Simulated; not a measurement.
# Si36C35 defect cell: relaxing the atoms and single point

Aim: for Si36C35 defect cell, 2 runs in a chain (relaxing the atoms and single point).

Computed with an electronic-structure code (DFT PBE, scalar-relativistic, plane waves, PAW, and further levels as typed in the inputs, unless a step's input says otherwise).

**1. The structure to begin with**

Symmetry: P3m1, No. 156, trigonal system. The conventional cell has a = 9.219 Å, b = 9.219 Å, c = 10.053 Å, α = 90.00°, β = 90.00°, γ = 120.00°. Si (site symmetry m) is surrounded by 3 C at 1.88 to 1.89 Å. Si (site symmetry m) has 4 C at 1.88 to 1.89 Å as nearest neighbours. Around Si (site symmetry 3m) lie 4 C at 1.88 Å. Si (site symmetry 3m) is surrounded by 3 C at 1.88 Å. Around Si (site symmetry 1) lie 4 C at 1.88 Å. Only part of the 27 independent sites is listed.

As a file:

```cif
data_structure
_symmetry_space_group_name_H-M 'P3m1'
_symmetry_Int_Tables_number 156
_cell_length_a 9.2190
_cell_length_b 9.2190
_cell_length_c 10.0530
_cell_angle_alpha 90.000
_cell_angle_beta 90.000
_cell_angle_gamma 120.000
_cell_volume 739.94
loop_
_atom_site_label
_atom_site_type_symbol
_atom_site_symmetry_multiplicity
_atom_site_Wyckoff_symbol
_atom_site_fract_x
_atom_site_fract_y
_atom_site_fract_z
_atom_site_occupancy
Si1 Si 3 d 0.22222 0.11111 0.93784 1
Si2 Si 3 d 0.11111 0.22222 0.43784 1
Si3 Si 1 a 0.00000 0.00000 0.68789 1
Si4 Si 1 a 0.00000 0.00000 0.18789 1
Si5 Si 3 d 0.22222 0.44444 0.93784 1
Si6 Si 3 d 0.11111 0.55556 0.43784 1
Si7 Si 6 e 0.00000 0.33333 0.68789 1
Si8 Si 6 e 0.00000 0.33333 0.18789 1
Si9 Si 3 d 0.55556 0.11111 0.93784 1
Si10 Si 3 d 0.44444 0.22222 0.43784 1
Si11 Si 1 b 0.33333 0.66667 0.68789 1
Si12 Si 1 b 0.33333 0.66667 0.18789 1
Si13 Si 1 c 0.66667 0.33333 0.68789 1
Si14 Si 1 c 0.66667 0.33333 0.18789 1
C1 C 3 d 0.22222 0.11111 0.74980 1
C2 C 3 d 0.11111 0.22222 0.24980 1
C3 C 1 a 0.00000 0.00000 0.50046 1
C4 C 3 d 0.22222 0.44444 0.74980 1
C5 C 3 d 0.11111 0.55556 0.24980 1
C6 C 6 e 0.00000 0.33333 0.50046 1
C7 C 6 e 0.00000 0.33333 0.00046 1
C8 C 3 d 0.55556 0.11111 0.74980 1
C9 C 3 d 0.44444 0.22222 0.24980 1
C10 C 1 b 0.33333 0.66667 0.50046 1
C11 C 1 b 0.33333 0.66667 0.00046 1
C12 C 1 c 0.66667 0.33333 0.50046 1
C13 C 1 c 0.66667 0.33333 0.00046 1
```

**2. Relaxing the atoms: Si36C35 defect cell, no spin**

File input.yaml:

```yaml
crystal:
  lattice:
    - [9.219, 0.0, 0.0]
    - [-4.6095, 7.9838882, 0.0]
    - [0.0, 0.0, 10.053]
  atoms:
    - { symbol: Si, position: [0.222222222, 0.111111111, 0.93784198] }
    - { symbol: Si, position: [0.111111111, 0.222222222, 0.43784198] }
    - { symbol: Si, position: [0.0, 0.0, 0.68789438] }
    - { symbol: Si, position: [0.0, 0.0, 0.18789438] }
    - { symbol: Si, position: [0.222222222, 0.444444444, 0.93784198] }
    - { symbol: Si, position: [0.111111111, 0.555555556, 0.43784198] }
    - { symbol: Si, position: [0.0, 0.333333333, 0.68789438] }
    - { symbol: Si, position: [0.0, 0.333333333, 0.18789438] }
    - { symbol: Si, position: [0.222222222, 0.777777778, 0.93784198] }
    - { symbol: Si, position: [0.111111111, 0.888888889, 0.43784198] }
    - { symbol: Si, position: [0.0, 0.666666667, 0.68789438] }
    - { symbol: Si, position: [0.0, 0.666666667, 0.18789438] }
    - { symbol: Si, position: [0.555555556, 0.111111111, 0.93784198] }
    - { symbol: Si, position: [0.444444444, 0.222222222, 0.43784198] }
    - { symbol: Si, position: [0.333333333, 0.0, 0.68789438] }
    - { symbol: Si, position: [0.333333333, 0.0, 0.18789438] }
    - { symbol: Si, position: [0.555555556, 0.444444444, 0.93784198] }
    - { symbol: Si, position: [0.444444444, 0.555555556, 0.43784198] }
    - { symbol: Si, position: [0.333333333, 0.333333333, 0.68789438] }
    - { symbol: Si, position: [0.333333333, 0.333333333, 0.18789438] }
    - { symbol: Si, position: [0.555555556, 0.777777778, 0.93784198] }
    - { symbol: Si, position: [0.444444444, 0.888888889, 0.43784198] }
    - { symbol: Si, position: [0.333333333, 0.666666667, 0.68789438] }
    - { symbol: Si, position: [0.333333333, 0.666666667, 0.18789438] }
    - { symbol: Si, position: [0.888888889, 0.111111111, 0.93784198] }
    - { symbol: Si, position: [0.777777778, 0.222222222, 0.43784198] }
    - { symbol: Si, position: [0.666666667, 0.0, 0.68789438] }
    - { symbol: Si, position: [0.666666667, 0.0, 0.18789438] }
    - { symbol: Si, position: [0.888888889, 0.444444444, 0.93784198] }
    - { symbol: Si, position: [0.777777778, 0.555555556, 0.43784198] }
    - { symbol: Si, position: [0.666666667, 0.333333333, 0.68789438] }
    - { symbol: Si, position: [0.666666667, 0.333333333, 0.18789438] }
    - { symbol: Si, position: [0.888888889, 0.777777778, 0.93784198] }
    - { symbol: Si, position: [0.777777778, 0.888888889, 0.43784198] }
    - { symbol: Si, position: [0.666666667, 0.666666667, 0.68789438] }
    - { symbol: Si, position: [0.666666667, 0.666666667, 0.18789438] }
    - { symbol: C, position: [0.222222222, 0.111111111, 0.74980259] }
    - { symbol: C, position: [0.111111111, 0.222222222, 0.24980259] }
    - { symbol: C, position: [0.0, 0.0, 0.50046005] }
    - { symbol: C, position: [0.222222222, 0.444444444, 0.74980259] }
    - { symbol: C, position: [0.111111111, 0.555555556, 0.24980259] }
    - { symbol: C, position: [0.0, 0.333333333, 0.50046005] }
    - { symbol: C, position: [0.0, 0.333333333, 0.00046005] }
    - { symbol: C, position: [0.222222222, 0.777777778, 0.74980259] }
    - { symbol: C, position: [0.111111111, 0.888888889, 0.24980259] }
    - { symbol: C, position: [0.0, 0.666666667, 0.50046005] }
    - { symbol: C, position: [0.0, 0.666666667, 0.00046005] }
    - { symbol: C, position: [0.555555556, 0.111111111, 0.74980259] }
    - { symbol: C, position: [0.444444444, 0.222222222, 0.24980259] }
    - { symbol: C, position: [0.333333333, 0.0, 0.50046005] }
    - { symbol: C, position: [0.333333333, 0.0, 0.00046005] }
    - { symbol: C, position: [0.555555556, 0.444444444, 0.74980259] }
    - { symbol: C, position: [0.444444444, 0.555555556, 0.24980259] }
    - { symbol: C, position: [0.333333333, 0.333333333, 0.50046005] }
    - { symbol: C, position: [0.333333333, 0.333333333, 0.00046005] }
    - { symbol: C, position: [0.555555556, 0.777777778, 0.74980259] }
    - { symbol: C, position: [0.444444444, 0.888888889, 0.24980259] }
    - { symbol: C, position: [0.333333333, 0.666666667, 0.50046005] }
    - { symbol: C, position: [0.333333333, 0.666666667, 0.00046005] }
    - { symbol: C, position: [0.888888889, 0.111111111, 0.74980259] }
    - { symbol: C, position: [0.777777778, 0.222222222, 0.24980259] }
    - { symbol: C, position: [0.666666667, 0.0, 0.50046005] }
    - { symbol: C, position: [0.666666667, 0.0, 0.00046005] }
    - { symbol: C, position: [0.888888889, 0.444444444, 0.74980259] }
    - { symbol: C, position: [0.777777778, 0.555555556, 0.24980259] }
    - { symbol: C, position: [0.666666667, 0.333333333, 0.50046005] }
    - { symbol: C, position: [0.666666667, 0.333333333, 0.00046005] }
    - { symbol: C, position: [0.888888889, 0.777777778, 0.74980259] }
    - { symbol: C, position: [0.777777778, 0.888888889, 0.24980259] }
    - { symbol: C, position: [0.666666667, 0.666666667, 0.50046005] }
    - { symbol: C, position: [0.666666667, 0.666666667, 0.00046005] }
scf:
  occupations: { method: gaussian, width: 0.02 }
output:
  forces: true
  stress: false
  eigenvalues: true
kpoints:
  mp_grid: { grid: [2, 2, 2] }
relax:
  f_tol: 0.02
  max_steps: 60
```

Started as:

```bash
$ dft run input.yaml --threads 8 --pin off --max-ram 32768MiB --backend cpu --events-out ev --progress --plain --runs-dir out
```

Standard output:

```text
Warning: RAYON_NUM_THREADS=8 ignored (pool sized by the plan → 8); use --threads N
Engine: dft, x86_64-unknown-linux-gnu
Pseudopotentials: kind: paw
Pseudopotential: Si, paw, valence charge 4, recommended cutoff 420 eV (normal), Si.paw
Pseudopotential: C, paw, valence charge 4, recommended cutoff 420 eV (normal), C.paw
Functional definition: PBE
  parameter kappa = 0.804
  parameter beta = 0.06672455060314922
  exchange = pbe_x(kappa = kappa, mu = beta*pi^2/3)
  correlation = pbe_c(beta = beta)
Crystal: 71 atoms, lattice volume = 739.936 Å³
Basis set: ecut = 420 eV, 14445 PW (Γ), exchange–correlation on 128×128×144 points (8 copies of the dense FFT grid, shifted against one another)
Bands: 213, of which v1, the nominal top of the filled ones, is band 142 counted from 1 (141 counted from 0)
Symmetry: 6 space group operations
Space group: P3m1 (ITA 156), of the structure as read, at distance tolerance 9.0e-5 Å
k-points: 4 of 8
Non-local potential: Si, projectors of the file, l = 0: 2, l = 1: 2, l = 2: 2
Non-local potential: C, projectors of the file, l = 0: 2, l = 1: 2, l = 2: 1
PAW form: soft (Blöchl's): semilocal exchange-correlation on the pseudo side does not see the compensation charge
PAW one-centre angular grid: Si, 110 points (default); XC on 64 Gauss nodes
PAW one-centre angular grid: C, 110 points (default); XC on 64 Gauss nodes
Initial density: superposition of atomic densities (neutral atoms: chi_scale 0, normalization atom), corrected by the library's trained network
Initial wavefunctions: pseudopotential atomic-orbital guess
Functional: x = pbe(κ = 0.804, μ = 0.2195149727645171), c = pbe(β = 0.06672455060314922)
SCF iter   1: F=—  HF=-31682.150804 eV  |F-HF|=—  |Δ(HF+E_count)|=         —  Δρ=4.11e-3  dr2=1.99e-1  ethr=1.77e-3  ⟨swp⟩=5.8  Hψ=3828  notcnv=0  defer=120
preconditioner: auto → Kerker (q_TF=auto, 2.326 Å⁻¹)  [metal: Δε(μ)=0.013 eV  Ē_g=11.820 eV  σ=0.020 eV  W_gap=0.34  n_scr=156 (ndim 8)  ℏωp=23.0 eV  f_vac=0.000  D(μ)=26.20/eV (n_scr^D=212)]
SCF iter   2: F=—  HF=-31682.123159 eV  |F-HF|=—  |Δ(HF+E_count)|=   2.76e-2  Δρ=2.03e-3  dr2=6.71e-2  ethr=7.02e-5  ⟨swp⟩=2.0  Hψ=1029  notcnv=0  defer=239
SCF iter   3: F=—  HF=-31682.114410 eV  |F-HF|=—  |Δ(HF+E_count)|=   8.75e-3  Δρ=5.60e-4  dr2=1.38e-2  ethr=2.36e-5  ⟨swp⟩=2.2  Hψ=893  notcnv=0  defer=253
SCF iter   4: F=—  HF=-31682.112397 eV  |F-HF|=—  |Δ(HF+E_count)|=   2.01e-3  Δρ=2.19e-4  dr2=2.66e-3  ethr=4.87e-6  ⟨swp⟩=2.0  Hψ=841  notcnv=0  defer=255
SCF iter   5: F=—  HF=-31682.111965 eV  |F-HF|=—  |Δ(HF+E_count)|=   4.32e-4  Δρ=1.29e-4  dr2=5.54e-4  ethr=9.36e-7  ⟨swp⟩=2.2  Hψ=1044  notcnv=0  defer=257
SCF iter   6: F=—  HF=-31682.111857 eV  |F-HF|=—  |Δ(HF+E_count)|=   1.08e-4  Δρ=4.51e-5  dr2=6.86e-5  ethr=1.95e-7  ⟨swp⟩=2.0  Hψ=994  notcnv=0  defer=257
SCF iter   7: F=-31682.111841 eV  HF=-31682.111848 eV  |F-HF|=6.57e-6  |Δ(HF+E_count)|=   8.90e-6  Δρ=1.44e-5  dr2=8.19e-6  ethr=3.52e-9  ⟨swp⟩=12.0  Hψ=5068  notcnv=0
SCF 1 converged in 7 iterations: F = -31682.111841 eV  dr2 = 8.19e-6
relax step   1: F+E_penalty+E_count = -31682.11184121 eV  Δ(F+E_penalty+E_count) = +0.000e0 eV  max|allowed force component| = 4.364e-1 eV/Å  Δτ_max = 0.0000 Å  (7 SCF iters, dr2 threshold 1.00e-5 eV, accepted)
[... 11 lines left out ...]
relax step   2: F+E_penalty+E_count = -31682.15294055 eV  Δ(F+E_penalty+E_count) = -4.110e-2 eV  max|allowed force component| = 1.570e-1 eV/Å  Δτ_max = 0.0475 Å  (6 SCF iters, dr2 threshold 1.19e-5 eV, accepted)
[... 17 lines left out ...]
relax step   4: F+E_penalty+E_count = -31682.16185831 eV  Δ(F+E_penalty+E_count) = -5.340e-4 eV  max|allowed force component| = 1.161e-2 eV/Å  Δτ_max = 0.0032 Å  (6 SCF iters, accepted)
SCF converged after 6 iterations
Free energy (F): -31682.161858 eV
Harris-Foulkes:  -31682.161858 eV  (|F-HF|=2.22e-8)
Internal energy: -31682.156248 eV  (E = F + TS)
E sigma→0 (E₀):  -31682.159053 eV
Entropy (-TS):   -0.005610 eV (-0.079 meV/atom)
Fermi energy:    11.189567 eV
--- Per-component energies (eV) ---
  E_band       = 1015.216776
[... 110 lines left out ...]
    - { symbol: Si, position: [0.33360710458984766, 0.33351857322016026, 0.18783257783323726] }
    - { symbol: Si, position: [0.5553060606648317, 0.777653030332416, 0.9379291035847074] }
    - { symbol: Si, position: [0.4443866940495699, 0.8887733880991397, 0.43806678392434223] }
    - { symbol: Si, position: [0.33333333333333337, 0.6666666666666667, 0.6881676123892572] }
    - { symbol: Si, position: [0.33333333333333337, 0.6666666666666667, 0.18811985824464883] }
    - { symbol: Si, position: [0.8902192331242982, 0.10978076687570185, 0.9404951948680863] }
    - { symbol: Si, position: [0.7778356440175396, 0.22216435598246065, 0.43786767784032954] }
    - { symbol: Si, position: [0.6669068131829203, -4.3033894266861645e-5, 0.688367680153013] }
    - { symbol: Si, position: [0.6664814267798399, 8.853136968738697e-5, 0.18783257783323726] }
    - { symbol: Si, position: [0.8879593205362497, 0.44397966026812496, 0.9368983668539291] }
    - { symbol: Si, position: [0.7778356440175395, 0.5556712880350787, 0.43786767784032954] }
    - { symbol: Si, position: [0.6666666666666667, 0.33333333333333337, 0.6871995982193392] }
    - { symbol: Si, position: [0.6666666666666667, 0.33333333333333337, 0.18805231003481052] }
    - { symbol: Si, position: [0.8902192331242982, 0.7804384662485964, 0.9404951948680863] }
    - { symbol: Si, position: [0.7784713154304665, 0.8892356577152332, 0.437151413711555] }
    - { symbol: Si, position: [0.6669068131829203, 0.6669498470771872, 0.688367680153013] }
    - { symbol: Si, position: [0.6664814267798399, 0.6663928954101526, 0.18783257783323726] }
    - { symbol: C, position: [0.2215352010901774, 0.11076760054508868, 0.751007486587326] }
    - { symbol: C, position: [0.11093397262262152, 0.22186794524524303, 0.2478059409458422] }
    - { symbol: C, position: [1.0568786064691131e-20, 7.555001820691942e-21, 0.5004554671500228] }
    - { symbol: C, position: [0.22224055661708866, 0.4444811132341773, 0.7500543128112014] }
    - { symbol: C, position: [0.11113514919670922, 0.5555675745983547, 0.2501038188136773] }
    - { symbol: C, position: [2.0332468501027545e-5, 0.3328191914818349, 0.5003697986010295] }
    - { symbol: C, position: [0.0007681395042293815, 0.33390883319284115, 0.0008558923533405165] }
    - { symbol: C, position: [0.22224055661708866, 0.7777594433829115, 0.7500543128112014] }
    - { symbol: C, position: [0.11093397262262156, 0.8890660273773786, 0.2478059409458422] }
    - { symbol: C, position: [2.0332468501027545e-5, 0.6672011409866663, 0.5003697986010295] }
    - { symbol: C, position: [0.000768139504229437, 0.6668593063113883, 0.0008558923533405165] }
    - { symbol: C, position: [0.5556131579991439, 0.11122631599828761, 0.7494327156808901] }
    - { symbol: C, position: [0.44434485390931866, 0.22217242695465933, 0.2497096317404475] }
    - { symbol: C, position: [0.33279885901333384, -2.0332468500965153e-5, 0.5003697986010295] }
    - { symbol: C, position: [0.3331406936886117, -0.0007681395042293819, 0.0008558923533405165] }
    - { symbol: C, position: [0.5556131579991439, 0.44438684200085626, 0.7494327156808901] }
    - { symbol: C, position: [0.4444324254016454, 0.5555675745983547, 0.2501038188136773] }
    - { symbol: C, position: [0.3327988590133339, 0.3328191914818349, 0.5003697986010295] }
    - { symbol: C, position: [0.33314069368861177, 0.33390883319284115, 0.0008558923533405165] }
    - { symbol: C, position: [0.5555188867658227, 0.7777594433829115, 0.7500543128112014] }
    - { symbol: C, position: [0.44443242540164546, 0.8888648508032909, 0.2501038188136773] }
    - { symbol: C, position: [0.33333333333333337, 0.6666666666666667, 0.500764077071905] }
    - { symbol: C, position: [0.33333333333333337, 0.6666666666666667, 0.0005929377556529876] }
    - { symbol: C, position: [0.8892323994549113, 0.11076760054508868, 0.751007486587326] }
    - { symbol: C, position: [0.7778275730453408, 0.22217242695465933, 0.2497096317404475] }
    - { symbol: C, position: [0.6671808085181653, -2.0332468500965166e-5, 0.5003697986010295] }
    - { symbol: C, position: [0.6660911668071589, -0.0007681395042293819, 0.0008558923533405165] }
    - { symbol: C, position: [0.8887736840017124, 0.44438684200085626, 0.7494327156808901] }
    - { symbol: C, position: [0.7778275730453408, 0.5556551460906815, 0.2497096317404475] }
    - { symbol: C, position: [0.6666666666666667, 0.33333333333333337, 0.4999639274518453] }
    - { symbol: C, position: [0.6666666666666667, 0.33333333333333337, 0.0005656050467596716] }
    - { symbol: C, position: [0.8892323994549114, 0.7784647989098229, 0.751007486587326] }
    - { symbol: C, position: [0.7781320547547572, 0.8890660273773786, 0.2478059409458422] }
    - { symbol: C, position: [0.6671808085181652, 0.6672011409866663, 0.5003697986010295] }
    - { symbol: C, position: [0.666091166807159, 0.6668593063113883, 0.0008558923533405165] }
```

Run time: 72 s. Hardware: 8 threads of AMD EPYC (Zen 3), shared host; peak memory 3.4 GiB.

Step by step:

| step | energy from step 1 (eV/cell) | largest force component (eV/Å) |
| --- | --- | --- |
| 1 | 0.0000 | 0.4364 |
| 2 | -0.0411 | 0.1570 |
| 3 | -0.0495 | 0.0447 |
| 4 | -0.0500 | 0.0116 |

Step 1 is the start.

(Part 1 of 2 ends here.)
